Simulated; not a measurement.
**CsSn3: a trial structure relaxed**

Aim: relax CsSn3 from this start, A15 type (Pm-3n, No. 223), and see where it ends.

Method: DFT PBE, scalar-relativistic, plane waves, PAW.

**1. The starting structure**

It takes space group Pm-3n (No. 223, cubic). Conventional cell: a = 6.894 Å, b = 6.894 Å, c = 6.894 Å, α = 90.00°, β = 90.00°, γ = 90.00°. Around Cs (site symmetry m-3) lie 12 Sn at 3.85 Å. Sn (site symmetry -4m2) has 2 Sn at 3.45 Å and 4 Cs at 3.85 Å as nearest neighbours.

Coordinates:

```cif
data_structure
_symmetry_space_group_name_H-M 'P 1'
_symmetry_Int_Tables_number 1
_cell_length_a 6.8940
_cell_length_b 6.8940
_cell_length_c 6.8940
_cell_angle_alpha 90.000
_cell_angle_beta 90.000
_cell_angle_gamma 90.000
_cell_volume 327.66
loop_
_atom_site_label
_atom_site_type_symbol
_atom_site_fract_x
_atom_site_fract_y
_atom_site_fract_z
_atom_site_occupancy
Cs1 Cs 0.00000 0.00000 0.00000 1
Cs2 Cs 0.50000 0.50000 0.50000 1
Sn1 Sn 0.00000 0.50000 0.25000 1
Sn2 Sn 0.00000 0.50000 0.75000 1
Sn3 Sn 0.25000 0.00000 0.50000 1
Sn4 Sn 0.75000 0.00000 0.50000 1
Sn5 Sn 0.50000 0.75000 0.00000 1
Sn6 Sn 0.50000 0.25000 0.00000 1
```

This is candidate A: A15 type (Pm-3n, No. 223).

**2. A first look at the start (candidate A)**

input.yaml

```yaml
crystal:
  lattice:
    - [6.8940478146, 0.0, 0.0]
    - [0.0, 6.8940478146, 0.0]
    - [0.0, 0.0, 6.8940478146]
  atoms:
    - { symbol: Cs, position: [0.0, 0.0, 0.0] }
    - { symbol: Cs, position: [0.5, 0.5, 0.5] }
    - { symbol: Sn, position: [0.0, 0.5, 0.25] }
    - { symbol: Sn, position: [0.0, 0.5, 0.75] }
    - { symbol: Sn, position: [0.25, 0.0, 0.5] }
    - { symbol: Sn, position: [0.75, 0.0, 0.5] }
    - { symbol: Sn, position: [0.5, 0.75, 0.0] }
    - { symbol: Sn, position: [0.5, 0.25, 0.0] }
basis:
  ecutwfc: 420
kpoints:
  mp_grid: { grid: [4, 4, 4] }
hamiltonian:
  xc: pbe
scf:
  occupations: { method: gaussian, width: 0.1 }
  lower_state_search: "off"
output:
  forces: true
  stress: true
  eigenvalues: true
```

Started as:

```console
$ dft run input.yaml --threads 1 --pin off --max-ram 2560MiB --backend cpu --events-out ev --progress --plain --runs-dir out
```

Standard output, shortened:

```text
[...]
SCF converged after 7 iterations
Free energy (F): -47483.870728 eV
[...]
E sigma→0 (E₀):  -47483.851370 eV
Entropy (-TS):   -0.038717 eV (-4.840 meV/atom)
Fermi energy:    6.465233 eV
[...]
--- Forces (eV/Å), atoms counted from 1 ---
  atom   1  Cs     0.00000000     0.00000000     0.00000000
  atom   2  Cs     0.00000000     0.00000000     0.00000000
  atom   3  Sn     0.00000000     0.00000000     0.00000000
  atom   4  Sn     0.00000000     0.00000000     0.00000000
  atom   5  Sn    -0.00000000    -0.00000000     0.00000000
  atom   6  Sn     0.00000000     0.00000000     0.00000000
  atom   7  Sn     0.00000000     0.00000000     0.00000000
  atom   8  Sn    -0.00000000     0.00000000     0.00000000
[...]
--- Stress (GPa, compression-positive) ---
       -2.579420       0.000000       0.000000
       -0.000000      -2.579420       0.000000
        0.000000       0.000000      -2.579420
  P = ⅓ Tr σ = -2.5794 GPa (-25.794 kbar)
--- Band table (eV; the first three rows and the last of 10) ---
[...]
```

It took 15 s on 1 thread of Arm Neoverse V2, shared host; peak memory 0.57 GiB.

Read-out: pressure -2.6 GPa, largest force 0.00 eV/Å, gap on this mesh none (metal). The gap decides the next run's mesh: 6×6×6 points.

[end of part 1 of 3]
